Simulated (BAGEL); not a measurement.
# CH4FO2Si (SMILES CO[Si](O)F): levels of theory compared

Aim: a comparison of 3 runs (UHF/STO-3G, UHF/3-21G, UHF/def2-SVP) of CH4FO2Si. 

The results are computed with BAGEL 1.2.2.

### Step 1. The structure to begin with

CH4FO2Si: 9 atoms, total charge 0, spin state doublet. SMILES: `CO[Si](O)F`. One bond was lengthened or shortened from a relaxed shape.

Bond lengths: C1–O2 1.414 Å, O2–Si3 1.632 Å, Si3–O4 1.632 Å, Si3–F5 1.596 Å, C1–H6 1.090 Å, C1–H7 1.258 Å, C1–H8 1.094 Å, O4–H9 0.959 Å. Some angles: C1–O2–Si3 125.8°, O2–Si3–O4 108.4°, O2–Si3–F5 110.6°, O4–Si3–F5 105.7°, O2–C1–H6 107.8°, O2–C1–H7 111.5°, O2–C1–H8 111.0°, Si3–O4–H9 117.0°, H6–C1–H7 108.7°, H6–C1–H8 108.9°.

### Step 2. The energy at UHF/STO-3G (density fitting with qzvpp-jkfit) (run 1)

File input.json:

```json
{ "bagel" : [

{
  "title" : "molecule",
  "basis" : "sto-3g",
  "df_basis" : "qzvpp-jkfit",
  "angstrom" : true,
  "geometry" : [
    { "atom" : "C", "xyz" : [      -1.465231,      -0.146679,       0.122776 ] },
    { "atom" : "O", "xyz" : [      -0.170731,      -0.402579,      -0.385224 ] },
    { "atom" : "Si", "xyz" : [       1.201569,       0.348221,       0.078976 ] },
    { "atom" : "O", "xyz" : [       2.423669,      -0.185479,      -0.861024 ] },
    { "atom" : "F", "xyz" : [       1.101869,       1.917521,      -0.193824 ] },
    { "atom" : "H", "xyz" : [      -2.151831,      -0.856779,      -0.339024 ] },
    { "atom" : "H", "xyz" : [      -1.508700,      -0.297900,       1.371300 ] },
    { "atom" : "H", "xyz" : [      -1.788731,       0.868621,      -0.122924 ] },
    { "atom" : "H", "xyz" : [       2.491969,      -1.133479,      -0.990724 ] }
  ]
},

{ "title" : "uhf", "nopen" : 1 },

{ "title" : "print", "file" : "orbitals.molden", "orbitals" : true }

]}
```

Run with:

```
$ BAGEL_NUM_THREADS=1 BAGEL input.json > input.out
```

What it wrote:

```text
* using 1 threads per process

  ===============================================================
  ===============================================================

  *** Geometry ***

  { "atom" : "C", "xyz" : [     -2.768885,     -0.277183,      0.232013 ] },
  { "atom" : "O", "xyz" : [     -0.322635,     -0.760764,     -0.727968 ] },
  { "atom" : "Si", "xyz" : [      2.270636,      0.658042,      0.149243 ] },
[... 5 lines of this table left out ...]
  { "atom" : "H", "xyz" : [      4.709139,     -2.141965,     -1.872197 ] },

  Number of auxiliary basis functions:      506

  Since a DF basis is specified, we compute 2- and 3-index integrals:
    o Being stored without compression. Storage requirement is 0.004 GB

  Number of basis functions:       33
  Number of electrons      :       49

    * METHOD: MOLECULE                             0.21

  *** Open-shell HF ***

  === Nuclear Repulsion ===
   246.2800611554

      * DIIS with orbital gradients will be used.

  === UHF iteration (sto-3g) ===
      0       -570.92346964          0.03413576           0.06
      1       -571.03916021          0.00810354           0.06
      2       -571.04665285          0.00232438           0.05
[... 12 lines of this table left out ...]
     15       -571.04769123          0.00000001           0.06
    * SCF iteration converged.

    * S^2 (UHF) is 0.7580

    * Permanent dipole moment:
           (    0.246146,     0.535884,    -0.657788) a.u.

    * METHOD: UHF                                  1.00

    * METHOD: PRINT                                0.00

  ===============================================================
```

Run time: 1.4 s. Hardware: 1 thread of Arm Neoverse V1, shared host; peak memory 0.085 GiB.

### Step 3. The energy at UHF/3-21G (density fitting with qzvpp-jkfit) (run 2)

File hf.json:

```json
{ "bagel" : [

{
  "title" : "molecule",
  "basis" : "3-21g",
  "df_basis" : "qzvpp-jkfit",
  "angstrom" : true,
  "geometry" : [
    { "atom" : "C", "xyz" : [   -1.465231,   -0.146679,    0.122776 ] },
    { "atom" : "O", "xyz" : [   -0.170731,   -0.402579,   -0.385224 ] },
    { "atom" : "Si", "xyz" : [    1.201569,    0.348221,    0.078976 ] },
    { "atom" : "O", "xyz" : [    2.423669,   -0.185479,   -0.861024 ] },
    { "atom" : "F", "xyz" : [    1.101869,    1.917521,   -0.193824 ] },
    { "atom" : "H", "xyz" : [   -2.151831,   -0.856779,   -0.339024 ] },
    { "atom" : "H", "xyz" : [   -1.508700,   -0.297900,    1.371300 ] },
    { "atom" : "H", "xyz" : [   -1.788731,    0.868621,   -0.122924 ] },
    { "atom" : "H", "xyz" : [    2.491969,   -1.133479,   -0.990724 ] }
  ]
},
{
  "title" : "uhf",
  "nopen" : 1
},
{
  "title" : "print",
  "file" : "orbitals.molden",
  "orbitals" : true
}

]}
```

Run with:

```
$ BAGEL_NUM_THREADS=1 BAGEL hf.json > hf.out
```

What it wrote:

```text
* using 1 threads per process

  ===============================================================
  ===============================================================

  *** Geometry ***

  { "atom" : "C", "xyz" : [     -2.768885,     -0.277183,      0.232013 ] },
  { "atom" : "O", "xyz" : [     -0.322635,     -0.760764,     -0.727968 ] },
  { "atom" : "Si", "xyz" : [      2.270636,      0.658042,      0.149243 ] },
[... 5 lines of this table left out ...]
  { "atom" : "H", "xyz" : [      4.709139,     -2.141965,     -1.872197 ] },

  Number of auxiliary basis functions:      506

  Since a DF basis is specified, we compute 2- and 3-index integrals:
    o Being stored without compression. Storage requirement is 0.013 GB

  Number of basis functions:       57
  Number of electrons      :       49

    * METHOD: MOLECULE                             0.21

  *** Open-shell HF ***

  === Nuclear Repulsion ===
   246.2800611554

      * DIIS with orbital gradients will be used.

  === UHF iteration (3-21g) ===
      0       -575.03787352          0.05703150           0.12
      1       -575.19908366          0.03236811           0.10
      2       -575.24031559          0.01845645           0.11
[... 13 lines of this table left out ...]
     16       -575.25870830          0.00000001           0.09
    * SCF iteration converged.

    * S^2 (UHF) is 0.7539

    * Permanent dipole moment:
           (    0.640566,     0.964491,    -0.780257) a.u.

    * METHOD: UHF                                  1.96

    * METHOD: PRINT                                0.01

  ===============================================================
```

It took 2.3 s on 1 thread of Arm Neoverse V1, shared host; peak memory 0.093 GiB.

### Step 4. A single-point energy at UHF/def2-SVP (density fitting with qzvpp-jkfit) (run 3)

File calc.json:

```json
{ "bagel" : [

{
  "title" : "molecule",
  "basis" : "svp",
  "df_basis" : "qzvpp-jkfit",
  "angstrom" : "true",
  "geometry" : [
    { "atom" : "C", "xyz" : [   -1.465231,   -0.146679,    0.122776 ] },
    { "atom" : "O", "xyz" : [   -0.170731,   -0.402579,   -0.385224 ] },
    { "atom" : "Si", "xyz" : [    1.201569,    0.348221,    0.078976 ] },
    { "atom" : "O", "xyz" : [    2.423669,   -0.185479,   -0.861024 ] },
    { "atom" : "F", "xyz" : [    1.101869,    1.917521,   -0.193824 ] },
    { "atom" : "H", "xyz" : [   -2.151831,   -0.856779,   -0.339024 ] },
    { "atom" : "H", "xyz" : [   -1.508700,   -0.297900,    1.371300 ] },
    { "atom" : "H", "xyz" : [   -1.788731,    0.868621,   -0.122924 ] },
    { "atom" : "H", "xyz" : [    2.491969,   -1.133479,   -0.990724 ] }
  ]
},
{ "title" : "uhf", "nopen" : 1 },
{ "title" : "print", "file" : "orbitals.molden", "orbitals" : "true" }

]}
```

Run with:

```
$ BAGEL_NUM_THREADS=1 BAGEL calc.json > calc.out
```

What it wrote:

```text
* using 1 threads per process

  ===============================================================
  ===============================================================

  *** Geometry ***

  { "atom" : "C", "xyz" : [     -2.768885,     -0.277183,      0.232013 ] },
  { "atom" : "O", "xyz" : [     -0.322635,     -0.760764,     -0.727968 ] },
  { "atom" : "Si", "xyz" : [      2.270636,      0.658042,      0.149243 ] },
[... 5 lines of this table left out ...]
  { "atom" : "H", "xyz" : [      4.709139,     -2.141965,     -1.872197 ] },

  Number of auxiliary basis functions:      506

  Since a DF basis is specified, we compute 2- and 3-index integrals:
    o Being stored without compression. Storage requirement is 0.036 GB

  Number of basis functions:       94
  Number of electrons      :       49

    * METHOD: MOLECULE                             0.28

  *** Open-shell HF ***

  === Nuclear Repulsion ===
   246.2800611554

      * DIIS with orbital gradients will be used.

  === UHF iteration (svp) ===
      0       -577.72423305          0.04162655           0.18
      1       -577.93981358          0.02745360           0.17
      2       -578.01316351          0.01676205           0.17
[... 13 lines of this table left out ...]
     16       -578.05750241          0.00000001           0.17
    * SCF iteration converged.

    * S^2 (UHF) is 0.7528

    * Permanent dipole moment:
           (    0.562953,     0.881520,    -0.493809) a.u.

    * METHOD: UHF                                  3.20

    * METHOD: PRINT                                0.02

  ===============================================================
```

Run time: 3.9 s. Hardware: 1 thread of Arm Neoverse V1, shared host; peak memory 0.14 GiB.

### Step 5. The series

```tsv
run	level	energy (Eh)	dipole moment (D)	⟨S²⟩	wall time
1	UHF/STO-3G (density fitting with qzvpp-jkfit)	-571.047691	2.25	0.758	1.4 s
2	UHF/3-21G (density fitting with qzvpp-jkfit)	-575.258708	3.55	0.754	2.3 s
3	UHF/def2-SVP (density fitting with qzvpp-jkfit)	-578.057502	2.94	0.753	3.9 s
```

### Step 6. Results

```
            quantity          value
 run 3: total energy  -578.05750 Eh
run 3: dipole moment         2.94 D
         run 3: ⟨S²⟩          0.753
```

What this shows: The dipole moment (its size) runs from 2.25 D (UHF/STO-3G) to 3.55 D (UHF/3-21G). In run 1 the basis is minimal, so the values are rough. All runs together took 7.6 s, the longest 3.9 s.
